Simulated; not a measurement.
# PtSe2 (CdCl2 (3R octahedral) bulk): from bands to localised orbitals, part 2 of 4

Aim: build maximally localised Wannier functions for PtSe2 (CdCl2 (3R octahedral) bulk) from several sets of trial orbitals, and check spreads and centres, and how well the models interpolate the bands. The runs, in order: PBE, anion s p, 6×6×6; PBE, anion s p, 4×4×4; PBE, anion s p, 8×8×8; PBE, anion p, 6×6×6; PBE, metal d and anion p, 6×6×6; PBE, metal d and anion p, disentangled, 6×6×6; PBE, metal d, 6×6×6; r2SCAN, anion s p, 6×6×6; r2SCAN, anion p, 6×6×6 (level, trial orbitals, Wannier mesh).

Plane waves, PAW; no spin-orbit coupling unless a run is so named. Earlier steps stand in the parts before.

## Step 5: PBE, anion p, 6×6×6

Contents of input.yaml:

```yaml
crystal:
  lattice:
    - [1.845701693, 1.0656163692, 5.7607123441]
    - [-1.845701693, 1.0656163692, 5.7607123441]
    - [0.0, -2.1312327387, 5.760712344]
  atoms:
    - { symbol: Pt, position: [0.0, 0.0, 0.0] }
    - { symbol: Se, position: [0.2567812156, 0.2567812156, 0.2567812156] }
    - { symbol: Se, position: [0.7432187844, 0.7432187844, 0.7432187844] }
kpoints:
  mp_grid: { grid: [6, 6, 6] }
  band_path:
    path:
      - [[0.0, 0.0, 0.0], [0.5, 0.5, 0.5], [0.8105216082999, 0.1894783917001, 0.5]]
      - [[0.5, -0.1894783917001, 0.1894783917001], [0.5, 1.193090730294e-16, 2.176875297441e-16], [0.0, 0.0, 0.0], [0.34473919585, -0.34473919585, 1.490052709759e-17]]
      - [[0.65526080415, 3.364656215669e-17, 0.34473919585], [0.5, -6.633705555787e-17, 0.5], [0.0, 0.0, 0.0]]
    npoints: 10
hamiltonian:
  xc: pbe
scf:
  occupations: { method: fixed }
  n_extra_bands: 6
output:
  forces: false
  stress: false
  eigenvalues: true
  wannier:
    kmesh: [6, 6, 6]
    projections: [{ species: Se, l: p, shell: 4 }]
    minimise: true
    write_hr: true
    conv_tol: 1.0e-08
    max_iter: 3000
  write_density: true
  write_potential: true
  elf: true
  volumetric_format: npy
```

On the command line:

```bash
$ dft run input.yaml --threads 4 --pin off --max-ram 3686MiB --backend cpu --events-out ev --progress --plain --runs-dir out
```

Output:

```text
Warning: RAYON_NUM_THREADS=4 ignored (pool sized by the plan → 4); use --threads N
basis.fft_grid_basis auto: the FFT boxes are laid along the combinations [[1, -1, 0], [0, 1, 0], [0, -1, 1]] of the cell's own vectors, 3.691, 6.142 and 3.691 Å long. The dense box has 25×45×25 points. Along the cell's own vectors, as sized, it would have 45×45×45, 3.24 times as many. Of the 12 symmetry operations that the crystal satisfies within crystal.symmetry.tolerance (time reversal apart; of a slab, those that keep its plane) the dense box along the cell's own vectors carries 12, and the one as laid loses 8 of those. basis.fft_grid_basis: typed keeps the cell's own vectors: state it where this run's energies or levels are differenced outside the engine with another run's, or held beside a run that keeps those vectors. Those combinations have planes normal to reciprocal vector 3, as the cell's own vectors have. Each planar average written beside output.write_density, output.write_potential has a row for each plane of the box: 25. The volumetric files lie along those combinations, not along the cell's own vectors: a cube or XSF file states them, and fields.json those of NumPy files.
scf.n_extra_bands = 6 over 25 filled bands (N_el = 50.0): the run solves 31 bands
Engine: dft, aarch64-unknown-linux-gnu
[... 4 set-up lines as earlier in the session ...]
  parameter kappa = 0.804
  parameter beta = 0.06672455060314922
  exchange = pbe_x(kappa = kappa, mu = beta*pi^2/3)
  correlation = pbe_c(beta = beta)
Crystal: 3 atoms, lattice volume = 67.981 Å³
Basis set: ecut = 420 eV, 1321 PW (Γ), FFT grids on a1−a2, a2, −a2+a3
Bands: 31, of which v1, the nominal top of the filled ones, is band 25 counted from 1 (24 counted from 0)
[... 2 set-up lines as earlier in the session ...]
k-points: 32 of 216
Non-local potential: Pt, projectors of the file, l = 0: 3, l = 1: 2, l = 2: 2, l = 3: 1
Non-local potential: Se, projectors of the file, l = 0: 2, l = 1: 2, l = 2: 3, l = 3: 1
PAW form: soft (Blöchl's): semilocal exchange-correlation on the pseudo side does not see the compensation charge
PAW one-centre angular grid: Pt, 590 points (default); XC on 64 Gauss nodes
PAW one-centre angular grid: Se, 590 points (default); XC on 64 Gauss nodes
Initial density: superposition of atomic densities (neutral atoms: chi_scale 0, normalization atom), corrected by the library's trained network
Initial wavefunctions: pseudopotential atomic-orbital guess
Functional: x = pbe(κ = 0.804, μ = 0.2195149727645171), c = pbe(β = 0.06672455060314922)
SCF iter   1: F=—  HF=-23462.308624 eV  |F-HF|=—  |Δ(HF+E_count)|=         —  Δρ=2.98e-3  dr2=4.46e-3  ethr=1.77e-3  ⟨swp⟩=4.0  Hψ=3302  notcnv=0  defer=124
preconditioner: auto → Resta (q_TF=auto, 2.592 Å⁻¹)  ε∞=5.0  [insulator: Δε(μ)=0.724 eV  Ē_g=10.628 eV  n_scr=22 (ndim 8)  ℏωp=21.1 eV  f_vac=0.113  ε∞_Penn≈5.0]
SCF iter   2: F=—  HF=-23462.309582 eV  |F-HF|=—  |Δ(HF+E_count)|=   9.57e-4  Δρ=1.29e-3  dr2=1.36e-3  ethr=8.92e-6  ⟨swp⟩=2.0  Hψ=1656  notcnv=0  defer=128
SCF iter   3: F=—  HF=-23462.309666 eV  |F-HF|=—  |Δ(HF+E_count)|=   8.47e-5  Δρ=7.41e-4  dr2=3.94e-4  ethr=2.72e-6  ⟨swp⟩=2.0  Hψ=1085  notcnv=0  defer=128
SCF iter   4: F=—  HF=-23462.309764 eV  |F-HF|=—  |Δ(HF+E_count)|=   9.82e-5  Δρ=1.43e-4  dr2=1.60e-5  ethr=7.88e-7  ⟨swp⟩=2.0  Hψ=1350  notcnv=0  defer=128
SCF iter   5: F=—  HF=-23462.309784 eV  |F-HF|=—  |Δ(HF+E_count)|=   1.95e-5  Δρ=3.76e-5  dr2=2.17e-6  ethr=3.20e-8  ⟨swp⟩=2.0  Hψ=1287  notcnv=0  defer=57
SCF iter   6: F=—  HF=-23462.309787 eV  |F-HF|=—  |Δ(HF+E_count)|=   2.85e-6  Δρ=1.61e-5  dr2=2.29e-7  ethr=4.35e-9  ⟨swp⟩=2.0  Hψ=1607  notcnv=0  defer=82
SCF iter   7: F=-23462.309787 eV  HF=-23462.309787 eV  |F-HF|=8.68e-8  |Δ(HF+E_count)|=   3.68e-7  Δρ=6.62e-6  dr2=3.48e-8  ethr=2.00e-10  ⟨swp⟩=8.3  Hψ=4072  notcnv=0
SCF 1 converged in 7 iterations: F = -23462.309787 eV  dr2 = 3.48e-8
NSCF: frozen V_eff on 73 k-points
NSCF: frozen V_eff on 35 k-points
the Wannier pass solved 35 of the 216 points of its mesh, and has the states at the others by symmetry: states obtained by the crystal's operations at points that were solved too leave a residual of 3.39e-13 eV (read by the count's bands and the next), within 8.33e-6 eV
NSCF: frozen V_eff on 35 k-points
the Wannier pass solved 35 of the 216 points of its mesh, and has the states at the others by symmetry: states obtained by the crystal's operations at points that were solved too leave a residual of 3.78e-13 eV (read by the count's bands and the next), within 8.33e-6 eV
SCF converged after 7 iterations
Free energy (F): -23462.309787 eV
Harris-Foulkes:  -23462.309787 eV  (|F-HF|=8.68e-8)
Internal energy: -23462.309787 eV  (E = F + TS)
E sigma→0 (E₀):  -23462.309787 eV
Fermi energy:    10.954835 eV
--- Per-component energies (eV) ---
  E_band       = -1048.811731
  E_kinetic    = 874.597438
  E_local      = -7747.022116  (includes V_loc(G=0)·N_el)
  E_nonlocal   = -990.925663
  E_hartree    = 3583.517461
  E_xc         = -470.469353
  E_vxc        = -499.576085  (∫ρ·V_xc dr)
  E_paw        = -13277.674701  (= ΣΔE_a)
  E_vpaw       = 147.084275  (= ΣTr[D̂ρ^β])
  E_aug_tail   = -0.000966  (compensation charges beyond the density's cutoff)
  E_ewald      = -5434.331887
  E_smearing   = -0.000000  (= −TS)
  E_closure    = -0.000000  (closes the sum)
  Σ components = -23462.309787   (vs F -23462.309787, Δ=0.00e0)
--- Band table (eV; the first three rows and the last of 32) ---
  k-point 0: bands = ["-88.1379", "-42.3637", "-42.3637", "-42.3185", "-37.0452", "-37.0452", "-37.0434", "-37.0434", "-37.0180", "-37.0180", "-37.0149", "-37.0149", "-37.0058", "-37.0052", "-3.8987", "-1.8025", "4.6014", "5.1777", "5.1777", "7.4246", "7.4246", "8.8168", "10.4217", "10.4217", "10.9548", "13.2284", "13.2284", "15.2619", "15.5934", "18.5510", "18.5510"]
  k-point 1: bands = ["-88.1378", "-42.3665", "-42.3645", "-42.3183", "-37.0450", "-37.0448", "-37.0439", "-37.0434", "-37.0177", "-37.0175", "-37.0156", "-37.0151", "-37.0057", "-37.0052", "-3.5935", "-1.8571", "4.9132", "5.2784", "5.3405", "6.9469", "7.2587", "8.3523", "9.8433", "10.3744", "10.7405", "12.1303", "12.8464", "16.4793", "16.7292", "18.3565", "19.6441"]
  k-point 2: bands = ["-88.1377", "-42.3722", "-42.3661", "-42.3179", "-37.0448", "-37.0445", "-37.0441", "-37.0434", "-37.0170", "-37.0170", "-37.0163", "-37.0155", "-37.0054", "-37.0052", "-2.8566", "-1.9700", "4.9205", "5.5621", "5.7447", "6.1919", "7.3612", "7.9488", "8.7231", "9.6024", "9.6717", "12.1223", "12.7055", "15.8785", "17.6150", "19.6184", "20.3011"]
  k-point 31: bands = ["-88.1379", "-42.3637", "-42.3637", "-42.3185", "-37.0452", "-37.0452", "-37.0434", "-37.0434", "-37.0178", "-37.0178", "-37.0151", "-37.0151", "-37.0057", "-37.0053", "-3.6939", "-2.2089", "5.1988", "5.1988", "5.5605", "7.4273", "7.4273", "8.6739", "9.3209", "10.2351", "10.2351", "13.4150", "13.4150", "16.0579", "17.1755", "19.0316", "19.0316"]
Wannier search: line search 1 of at most 3000: gauge-dependent spread (as the search counts it) 0.3875861 Å², largest recent change 5.7e-2 Å² and fall left 2.3e-5 Å² against conv_tol 1.0e-8 Å², 0 stops escaped
WARN: <dir> a band of the set crosses the run's gap, since the projections lie in filled bands at some points and in empty ones at others. For the bands on one side, type output.wannier.disentanglement.window
WARN: <dir> 52 periodic images of 48 elements of H(R) lie 4.88e-4 to 1.95e-3 Å beyond their element's nearest image, near the 9.77e-4 Å window within which an element is shared among its images; whether they share it moves the interpolated H(k) by 6.3e-2 eV (Frobenius norm, root mean square over the Brillouin zone); at the model's own mesh points H(k) does not change
```

Wall time 4.7 s (4 threads of Arm Neoverse V2, shared host); peak memory 0.49 GiB.

wannier.win, as written (k points left out):

```
! dft wannier90 interface
! projections by site (counted from 0) and shell: 1 4P, 2 4P
! states of the run's bands (counted from 1): combinations of 17-27
! their least projectability: 0.6536
num_bands = 6
num_wann  = 6
num_iter  = 2000
conv_tol = 1e-8
conv_window = 5
guiding_centres = true
write_hr = true

begin unit_cell_cart
Ang
  1.84570169300234  1.0656163691585492  5.760712344092582
  -1.84570169300234  1.0656163691585492  5.760712344092582
  0.0  -2.131232738737398  5.760712344014835
end unit_cell_cart

begin atoms_frac
Pt  0.0  0.0  0.0
Se  0.2567812156  0.2567812156  0.2567812156
Se  0.7432187844  0.7432187844  0.7432187844
end atoms_frac

mp_grid = 6 6 6
```

wannier.win names the bands that the functions span: combinations of 17-27 (counted from 1; 25 are filled). Combinations are drawn from entangled bands, so such a model needn't follow any one band.

The head of wannier.spreads.toml:

```toml
omega_i_ang2 = 18.67507217088618
omega_d_ang2 = 0.027513739990041714
omega_od_ang2 = 0.35987862506719676
omega_total_ang2 = 19.06246453594342
least_projectability = 0.6535971356145509
b_vectors_match_mmn = true
n_iter = 38
converged = true
rejected_fitted_steps = 0
```

The functions (centres in Å, on-site energies from the top of the filled bands):

```
n       x       y       z  spread (Å²)  on-site (eV)  nearest atoms  distance (Å)
1   0.001   0.001   4.408        3.114        -2.631            Se2          0.03
2  -0.032   0.044   4.582        3.209        -2.982            Se2          0.15
3   0.029  -0.046   4.582        3.209        -2.984            Se2          0.15
4   0.001  -0.001  12.874        3.114        -2.631            Se3          0.03
5  -0.032  -0.044  12.700        3.209        -2.982            Se3          0.15
6   0.029   0.046  12.700        3.209        -2.984            Se3          0.15
```

The largest hoppings ⟨m, 0|H|n, R⟩, one of each Hermitian pair (signs follow the phases of the functions):

```
m  n       R  distance (Å)  t (eV)
6  6  0 1 -1          3.69   0.787
3  3  1 0 -1          3.69   0.786
2  2  1 -1 0          3.69   0.753
5  5  1 -1 0          3.69   0.753
4  3   0 0 1          3.34   0.620
6  1   0 0 1          3.34   0.620
5  1   1 0 0          3.34  -0.597
4  2   0 1 0          3.34   0.597
```

Interpolated bands at the corners of the path, eV from the top of the filled bands:

```
point     e1     e2     e3     e4     e5     e6
    Γ  -6.30  -0.76  -0.76  -0.55  -0.55  -0.02
    T  -4.67  -2.30  -0.74  -0.74  -0.57  -0.57
  H_2  -6.09  -4.91  -4.71  -3.09  -1.58  -1.29
  H_0  -6.06  -4.90  -4.73  -3.10  -1.65  -1.23
    L  -6.72  -4.34  -2.90  -2.48  -2.34  -0.95
    Γ  -6.30  -0.76  -0.76  -0.55  -0.55  -0.02
  S_0  -6.05  -5.00  -4.70  -3.12  -1.56  -1.55
  S_2  -6.06  -5.00  -4.70  -3.10  -1.59  -1.53
    F  -6.97  -4.82  -2.58  -1.79  -0.25   0.90
    Γ  -6.30  -0.76  -0.76  -0.55  -0.55  -0.02
```

Along the path each interpolated band stays within 0.99, 0.62, 0.72, 0.66, 1.54, 1.74 eV of the nearest computed level, from the lowest band up.

Misses of an eV or more mean that the model does not follow those bands.

## Step 6: PBE, metal d and anion p, 6×6×6

input.yaml: that of step 5 with these lines changed.

```diff
@@ -28,3 +28,3 @@
     kmesh: [6, 6, 6]
-    projections: [{ species: Se, l: p, shell: 4 }]
+    projections: [{ species: Pt, l: d, shell: 5 }, { species: Se, l: p, shell: 4 }]
     minimise: true
@@ -33,5 +33 @@
     max_iter: 3000
-  write_density: true
-  write_potential: true
-  elf: true
-  volumetric_format: npy
```

On the command line:

```bash
$ dft run input.yaml --threads 4 --pin off --max-ram 3686MiB --backend cpu --events-out ev --progress --plain --runs-dir out
```

Output:

```text
Warning: RAYON_NUM_THREADS=4 ignored (pool sized by the plan → 4); use --threads N
basis.fft_grid_basis auto: the FFT boxes are laid along the combinations [[1, 0, -1], [0, 1, -1], [0, 0, 1]] of the cell's own vectors, 3.691, 3.691 and 6.142 Å long. The dense box has 25×25×45 points. Along the cell's own vectors, as sized, it would have 45×45×45, 3.24 times as many. Of the 12 symmetry operations that the crystal satisfies within crystal.symmetry.tolerance (time reversal apart; of a slab, those that keep its plane) the dense box along the cell's own vectors carries 12, and the one as laid loses 8 of those. basis.fft_grid_basis: typed keeps the cell's own vectors: state it where this run's energies or levels are differenced outside the engine with another run's, or held beside a run that keeps those vectors.
scf.n_extra_bands = 6 over 25 filled bands (N_el = 50.0): the run solves 31 bands
[... 9 set-up lines as earlier in the session ...]
Crystal: 3 atoms, lattice volume = 67.981 Å³
Basis set: ecut = 420 eV, 1321 PW (Γ), FFT grids on a1−a3, a2−a3, a3
Bands: 31, of which v1, the nominal top of the filled ones, is band 25 counted from 1 (24 counted from 0)
[... 2 set-up lines as earlier in the session ...]
k-points: 32 of 216
[... 8 set-up lines as earlier in the session ...]
SCF iter   1: F=—  HF=-23462.308582 eV  |F-HF|=—  |Δ(HF+E_count)|=         —  Δρ=2.98e-3  dr2=4.45e-3  ethr=1.77e-3  ⟨swp⟩=4.0  Hψ=3294  notcnv=0  defer=125
preconditioner: auto → Resta (q_TF=auto, 2.592 Å⁻¹)  ε∞=5.0  [insulator: Δε(μ)=0.724 eV  Ē_g=10.628 eV  n_scr=22 (ndim 8)  ℏωp=21.1 eV  f_vac=0.113  ε∞_Penn≈5.0]
SCF iter   2: F=—  HF=-23462.309579 eV  |F-HF|=—  |Δ(HF+E_count)|=   9.97e-4  Δρ=1.29e-3  dr2=1.36e-3  ethr=8.91e-6  ⟨swp⟩=2.0  Hψ=1655  notcnv=0  defer=128
SCF iter   3: F=—  HF=-23462.309663 eV  |F-HF|=—  |Δ(HF+E_count)|=   8.31e-5  Δρ=7.41e-4  dr2=3.94e-4  ethr=2.72e-6  ⟨swp⟩=2.0  Hψ=1089  notcnv=0  defer=128
SCF iter   4: F=—  HF=-23462.309760 eV  |F-HF|=—  |Δ(HF+E_count)|=   9.75e-5  Δρ=1.44e-4  dr2=1.60e-5  ethr=7.87e-7  ⟨swp⟩=2.0  Hψ=1350  notcnv=0  defer=128
SCF iter   5: F=—  HF=-23462.309784 eV  |F-HF|=—  |Δ(HF+E_count)|=   2.39e-5  Δρ=3.82e-5  dr2=2.22e-6  ethr=3.20e-8  ⟨swp⟩=2.0  Hψ=1287  notcnv=0  defer=57
SCF iter   6: F=—  HF=-23462.309787 eV  |F-HF|=—  |Δ(HF+E_count)|=   2.94e-6  Δρ=1.60e-5  dr2=2.26e-7  ethr=4.43e-9  ⟨swp⟩=2.0  Hψ=1607  notcnv=0  defer=82
SCF iter   7: F=-23462.309787 eV  HF=-23462.309787 eV  |F-HF|=8.32e-8  |Δ(HF+E_count)|=   3.65e-7  Δρ=6.66e-6  dr2=3.53e-8  ethr=2.00e-10  ⟨swp⟩=8.2  Hψ=4076  notcnv=0
SCF 1 converged in 7 iterations: F = -23462.309787 eV  dr2 = 3.53e-8
NSCF: frozen V_eff on 73 k-points
NSCF: frozen V_eff on 35 k-points
the Wannier pass solved 35 of the 216 points of its mesh, and has the states at the others by symmetry: states obtained by the crystal's operations at points that were solved too leave a residual of 3.63e-13 eV (read by the count's bands and the next), within 8.33e-6 eV
NSCF: frozen V_eff on 35 k-points
the Wannier pass solved 35 of the 216 points of its mesh, and has the states at the others by symmetry: states obtained by the crystal's operations at points that were solved too leave a residual of 3.54e-13 eV (read by the count's bands and the next), within 8.33e-6 eV
SCF converged after 7 iterations
Free energy (F): -23462.309787 eV
Harris-Foulkes:  -23462.309787 eV  (|F-HF|=8.32e-8)
Internal energy: -23462.309787 eV  (E = F + TS)
E sigma→0 (E₀):  -23462.309787 eV
Fermi energy:    10.954832 eV
--- Per-component energies (eV) ---
  E_band       = -1048.812334
  E_kinetic    = 874.597524
  E_local      = -7747.022690  (includes V_loc(G=0)·N_el)
  E_nonlocal   = -990.925811
  E_hartree    = 3583.517923
  E_xc         = -470.469368
  E_vxc        = -499.576102  (∫ρ·V_xc dr)
  E_paw        = -13277.674512  (= ΣΔE_a)
  E_vpaw       = 147.084114  (= ΣTr[D̂ρ^β])
  E_aug_tail   = -0.000966  (compensation charges beyond the density's cutoff)
  E_ewald      = -5434.331887
  E_smearing   = -0.000000  (= −TS)
  E_closure    = -0.000000  (closes the sum)
  Σ components = -23462.309787   (vs F -23462.309787, Δ=0.00e0)
--- Band table (eV; the first three rows and the last of 32) ---
  k-point 0: bands = ["-88.1379", "-42.3637", "-42.3637", "-42.3185", "-37.0452", "-37.0452", "-37.0434", "-37.0434", "-37.0181", "-37.0181", "-37.0149", "-37.0149", "-37.0058", "-37.0053", "-3.8987", "-1.8025", "4.6013", "5.1777", "5.1777", "7.4246", "7.4246", "8.8168", "10.4217", "10.4217", "10.9548", "13.2284", "13.2284", "15.2619", "15.5934", "18.5510", "18.5510"]
  k-point 1: bands = ["-88.1379", "-42.3665", "-42.3645", "-42.3183", "-37.0450", "-37.0449", "-37.0439", "-37.0435", "-37.0178", "-37.0175", "-37.0156", "-37.0151", "-37.0057", "-37.0052", "-3.5935", "-1.8571", "4.9132", "5.2784", "5.3405", "6.9469", "7.2587", "8.3523", "9.8433", "10.3744", "10.7405", "12.1302", "12.8464", "16.4793", "16.7292", "18.3565", "19.6441"]
  k-point 2: bands = ["-88.1377", "-42.3722", "-42.3661", "-42.3179", "-37.0448", "-37.0445", "-37.0441", "-37.0434", "-37.0171", "-37.0171", "-37.0163", "-37.0155", "-37.0054", "-37.0052", "-2.8566", "-1.9700", "4.9205", "5.5621", "5.7447", "6.1919", "7.3612", "7.9488", "8.7231", "9.6024", "9.6717", "12.1223", "12.7055", "15.8785", "17.6150", "19.6184", "20.3011"]
  k-point 31: bands = ["-88.1379", "-42.3637", "-42.3637", "-42.3185", "-37.0452", "-37.0452", "-37.0434", "-37.0434", "-37.0179", "-37.0179", "-37.0152", "-37.0152", "-37.0057", "-37.0054", "-3.6939", "-2.2089", "5.1988", "5.1988", "5.5604", "7.4273", "7.4273", "8.6739", "9.3209", "10.2351", "10.2351", "13.4150", "13.4150", "16.0579", "17.1755", "19.0316", "19.0316"]
Wannier search: line search 1 of at most 3000: gauge-dependent spread (as the search counts it) 0.9557337 Å², largest recent change 2.1e-1 Å² and fall left 6.6e-5 Å² against conv_tol 1.0e-8 Å², 0 stops escaped
```

Wall time 5.3 s (4 threads of Arm Neoverse V2, shared host); peak memory 0.5 GiB.

wannier.win, as written (k points left out):

```
! dft wannier90 interface
! projections by site (counted from 0) and shell: 0 5D, 1 4P, 2 4P
! states of the run's bands (counted from 1): 17-27
! their least projectability: 0.6415
num_bands = 11
num_wann  = 11
num_iter  = 2000
conv_tol = 1e-8
conv_window = 5
guiding_centres = true
write_hr = true

begin unit_cell_cart
Ang
  1.84570169300234  1.0656163691585492  5.760712344092582
  -1.84570169300234  1.0656163691585492  5.760712344092582
  0.0  -2.131232738737398  5.760712344014835
end unit_cell_cart

begin atoms_frac
Pt  0.0  0.0  0.0
Se  0.2567812156  0.2567812156  0.2567812156
Se  0.7432187844  0.7432187844  0.7432187844
end atoms_frac

mp_grid = 6 6 6
```

wannier.win names the bands that the functions span: 17-27 (counted from 1; 25 are filled).

The head of wannier.spreads.toml:

```toml
omega_i_ang2 = 17.84437975284662
omega_d_ang2 = 0.009305534382939783
omega_od_ang2 = 0.9435330601956574
omega_total_ang2 = 18.79721834742522
least_projectability = 0.6415213589187336
b_vectors_match_mmn = true
n_iter = 74
converged = true
rejected_fitted_steps = 4
```

The functions (centres in Å, on-site energies from the top of the filled bands):

```
 n       x       y       z  spread (Å²)  on-site (eV)  nearest atoms  distance (Å)
 1   0.000   0.000   0.000        1.060        -3.366            Pt1          0.00
 2   0.000   0.000   0.000        1.433        -2.302            Pt1          0.00
 3   0.000   0.000   0.000        1.433        -2.302            Pt1          0.00
 4   0.000   0.000   0.000        1.060        -3.366            Pt1          0.00
 5   0.000   0.000   0.000        1.054        -3.376            Pt1          0.00
 6   0.000   0.000   4.365        2.067        -2.225            Se2          0.07
 7   0.042   0.052   4.547        2.156        -2.680            Se2          0.13
 8  -0.040  -0.052   4.547        2.155        -2.681            Se2          0.13
 9   0.000   0.000  12.917        2.067        -2.225            Se3          0.07
10   0.049  -0.045  12.735        2.156        -2.680            Se3          0.13
11  -0.047   0.045  12.735        2.155        -2.681            Se3          0.13
```

The largest hoppings ⟨m, 0|H|n, R⟩, one of each Hermitian pair (signs follow the phases of the functions):

```
 m   n       R  distance (Å)  t (eV)
10   2   1 0 1          2.40   1.521
 8   3   0 0 1          2.41  -1.457
11   3   1 1 0          2.41   1.390
 8   2   0 1 0          2.45   1.165
 7   3   1 0 0          2.40  -1.130
 7   2   1 0 0          2.40  -1.129
 7   2   0 1 0          2.46  -0.965
11   2   0 1 1          2.44   0.925
11   3   0 1 1          2.44   0.909
 6   2   0 1 0          2.55   0.863
 9   3   1 1 0          2.55  -0.847
 6   3   0 0 1          2.55   0.840
 9   2   1 0 1          2.55  -0.827
11  11  1 0 -1          3.69   0.711
```

Interpolated bands at the corners of the path, eV from the top of the filled bands (the lowest 3 left out):

```
point     e4     e5     e6     e7     e8     e9   e10   e11
    Γ  -3.55  -3.55  -2.16  -0.55  -0.55  -0.02  2.26  2.26
    T  -3.54  -3.54  -2.30  -1.65  -0.74  -0.74  2.44  2.44
  H_2  -4.40  -4.07  -3.18  -2.88  -1.73  -1.46  0.98  1.37
  H_0  -4.40  -4.07  -3.18  -2.88  -1.73  -1.46  0.98  1.37
    L  -4.34  -2.96  -2.93  -2.58  -2.48  -2.34  1.34  1.80
    Γ  -3.55  -3.55  -2.16  -0.55  -0.55  -0.02  2.26  2.26
  S_0  -4.30  -4.14  -3.20  -2.94  -1.64  -1.57  0.94  1.35
  S_2  -4.30  -4.14  -3.20  -2.94  -1.64  -1.57  0.94  1.35
    F  -4.45  -3.06  -2.96  -2.63  -2.58  -1.79  2.35  2.38
    Γ  -3.55  -3.55  -2.16  -0.55  -0.55  -0.02  2.26  2.26
```

Along the path each interpolated band stays within 0.01, 0.01, 0.01, 0.01, 0.01, 0.01, 0.01, 0.03, 0.02, 0.08, 0.05 eV of the nearest computed level, from the lowest band up.

[end of part 2 of 4]
